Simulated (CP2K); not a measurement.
**C2H3BClF (SMILES C=CB(F)Cl) at GFN2-xTB**

Aim: the vertical electron affinity of C2H3BClF at GFN2-xTB, from 2 runs. 

Program for the calculation: CP2K 2026.2.

2 further runs of the same task are left out: 2 set aside as unsound or not needed.

**1. The system as given**

The species is C2H3BClF (8 atoms), meant as a singlet with charge 0. SMILES: `C=CB(F)Cl`. Geometry: relaxed at GFN2-xTB. This is one conformer, not always the lowest.

Bond lengths: C1–C2 1.333 Å, C2–B3 1.552 Å, B3–F4 1.327 Å, B3–Cl5 1.715 Å, C1–H6 1.078 Å, C1–H7 1.078 Å, C2–H8 1.083 Å. Angles: C1–C2–B3 123.0°, C2–B3–F4 120.5°, C2–B3–Cl5 123.0°, F4–B3–Cl5 116.5°, C1–C2–H8 118.5°, B3–C2–H8 118.6°, C2–C1–H6 121.1°, C2–C1–H7 122.4°, H6–C1–H7 116.5°.

**2. A single-point energy at GFN2-xTB**

The input, qs.inp:

```
&GLOBAL
    PROJECT qs
    RUN_TYPE ENERGY
    PRINT_LEVEL MEDIUM
&END GLOBAL

&FORCE_EVAL
    METHOD QUICKSTEP
    &DFT
        CHARGE 0
        MULTIPLICITY 1
        &QS
            METHOD XTB
            EPS_DEFAULT 1.0E-10
            &XTB
                GFN_TYPE TBLITE
                &TBLITE
                    METHOD GFN2
                &END TBLITE
                CHECK_ATOMIC_CHARGES F
            &END XTB
        &END QS
        &POISSON
            PERIODIC NONE
            POISSON_SOLVER ANALYTIC
        &END POISSON
        &SCF
            SCF_GUESS ATOMIC
            EPS_SCF 1.0E-07
            MAX_SCF 150
            ADDED_MOS 2
            &DIAGONALIZATION
                ALGORITHM STANDARD
            &END DIAGONALIZATION
            &MIXING
                METHOD DIRECT_P_MIXING
                ALPHA 0.4
            &END MIXING
            &SMEAR ON
                METHOD FERMI_DIRAC
                ELECTRONIC_TEMPERATURE [K] 300
            &END SMEAR
        &END SCF
        &PRINT
            &MOMENTS
                PERIODIC F
                REFERENCE COM
                MAX_MOMENT 1
            &END MOMENTS
            &MO ON
                ENERGIES T
                OCCUPATION_NUMBERS T
                NDIGITS 6
                &EACH
                    QS_SCF 0
                &END EACH
                ADD_LAST NUMERIC
            &END MO
            &HIRSHFELD OFF
            &END HIRSHFELD
        &END PRINT
    &END DFT
    &SUBSYS
        &CELL
            ABC [angstrom] 9.9 11.3 12.3
            PERIODIC NONE
        &END CELL
        &COORD
            C      5.116615     4.848330     7.292800
            C      5.307105     5.893420     6.488140
            B      4.733755     5.966420     5.047280
            F      4.010495     4.966360     4.559540
            Cl     4.986795     7.306680     4.008130
            H      4.545095     3.993320     6.969820
            H      5.520195     4.806990     8.291870
            H      5.889505     6.728640     6.856260
        &END COORD
    &END SUBSYS
&END FORCE_EVAL
```

Launch:

```
$ OMP_NUM_THREADS=1 cp2k.psmp qs.inp > qs.out
```

Log:

```text
CP2K| version string:                                       CP2K version 2026.2
[...]
 GLOBAL| Method name                                                        CP2K
[...]
 GLOBAL| Run type                                                         ENERGY
[...]
                             - Atoms:                                          8
[...]
                             - Spherical basis functions:                     28
[...]
 Number of electrons:                                                         28
[...]
  *** SCF run converged in    20 steps ***
[...]
  Fermi energy:                                                -0.32569130534177
[...]
 TB_DIPOLE| Moment [Debye]          0.70804018      -0.55503669       2.34024769
 TB_DIPOLE| Derivative [a.u.]       0.00000000       0.00000000       0.00000000
[...]
 ENERGY| Total FORCE_EVAL ( QS ) energy [hartree]            -16.365371033717352
[...]
```

Wall time 0.9 s (1 thread of Intel Xeon 6975P-C (Granite Rapids), shared host); peak memory 0.18 GiB.

**3. The doublet anion at the same level**

The input, job.inp:

```
&FORCE_EVAL
    METHOD Quickstep
    &DFT
        CHARGE -1
        MULTIPLICITY 2
        UNRESTRICTED_KOHN_SHAM T
        &QS
            METHOD XTB
            EPS_DEFAULT 1.0E-10
            &XTB
                GFN_TYPE TBLITE
                &TBLITE
                    METHOD GFN2
                &END TBLITE
                CHECK_ATOMIC_CHARGES F
            &END XTB
        &END QS
        &POISSON
            PERIODIC NONE
            POISSON_SOLVER ANALYTIC
        &END POISSON
        &SCF
            SCF_GUESS ATOMIC
            EPS_SCF 1.0E-07
            MAX_SCF 150
            ADDED_MOS 8
            &DIAGONALIZATION
                ALGORITHM STANDARD
            &END DIAGONALIZATION
            &MIXING
                METHOD DIRECT_P_MIXING
                ALPHA 0.4
            &END MIXING
            &SMEAR ON
                METHOD FERMI_DIRAC
                ELECTRONIC_TEMPERATURE [K] 300
            &END SMEAR
        &END SCF
        &PRINT
            &MOMENTS
                PERIODIC F
                REFERENCE COM
                MAX_MOMENT 1
            &END MOMENTS
            &MO ON
                ENERGIES T
                OCCUPATION_NUMBERS T
                NDIGITS 6
                &EACH
                    QS_SCF 0
                &END EACH
                ADD_LAST NUMERIC
            &END MO
            &HIRSHFELD OFF
            &END HIRSHFELD
        &END PRINT
    &END DFT
    &SUBSYS
        &CELL
            ABC 9.9 11.3 12.3
            PERIODIC NONE
        &END CELL
        &COORD
            C      5.116615     4.848330     7.292800
            C      5.307105     5.893420     6.488140
            B      4.733755     5.966420     5.047280
            F      4.010495     4.966360     4.559540
            Cl     4.986795     7.306680     4.008130
            H      4.545095     3.993320     6.969820
            H      5.520195     4.806990     8.291870
            H      5.889505     6.728640     6.856260
        &END COORD
    &END SUBSYS
&END FORCE_EVAL

&GLOBAL
    PROJECT_NAME job
    RUN_TYPE ENERGY
    PRINT_LEVEL MEDIUM
&END GLOBAL
```

Launch:

```
$ OMP_NUM_THREADS=1 cp2k.psmp -i job.inp -o job.out
```

Log:

```text
CP2K| version string:                                       CP2K version 2026.2
[...]
 GLOBAL| Method name                                                        CP2K
[...]
 GLOBAL| Run type                                                         ENERGY
[...]
                             - Atoms:                                          8
[...]
                             - Spherical basis functions:                     28
[...]
 Number of electrons:                                                         15
[...]
  *** SCF run converged in    21 steps ***
[...]
  Fermi energy:                                                -0.03893029305033
[...]
 TB_DIPOLE| Moment [Debye]         -0.13912606       0.99380844      -1.52443917
 TB_DIPOLE| Derivative [a.u.]       0.00000000       0.00000000       0.00000000
[...]
 ENERGY| Total FORCE_EVAL ( QS ) energy [hartree]            -16.536283518769771
[...]
```

Run time: 0.86 s. Hardware: 1 thread of Intel Xeon 6975P-C (Granite Rapids), shared host; peak memory 0.19 GiB.

**4. Outcome**

At GFN2-xTB:

```
                                                   quantity         value
                             singlet C2H3BClF: total energy  -16.36537 Eh
singlet C2H3BClF: dipole moment (from atomic charges alone)        2.51 D
                              singlet C2H3BClF: HOMO energy     -11.64 eV
                              singlet C2H3BClF: LUMO energy      -7.97 eV
                            singlet C2H3BClF: HOMO–LUMO gap       3.67 eV
                                doublet anion: total energy  -16.53628 Eh
          doublet anion: HOMO energy (highest over α and β)      -1.29 eV
           doublet anion: LUMO energy (lowest over α and β)      -0.83 eV
          vertical electron affinity (to the doublet anion)      4.651 eV
```

**Reading.** At fixed nuclei the extra electron is bound by 4.65 eV (449 kJ/mol). A minimal valence basis can't be trusted even for the sign of an electron affinity. No empirical shift is applied, and without it xTB methods put this difference several eV too high. The dipole (singlet C2H3BClF) comes from point charges on the atoms alone, without atomic dipoles, so it is partial.
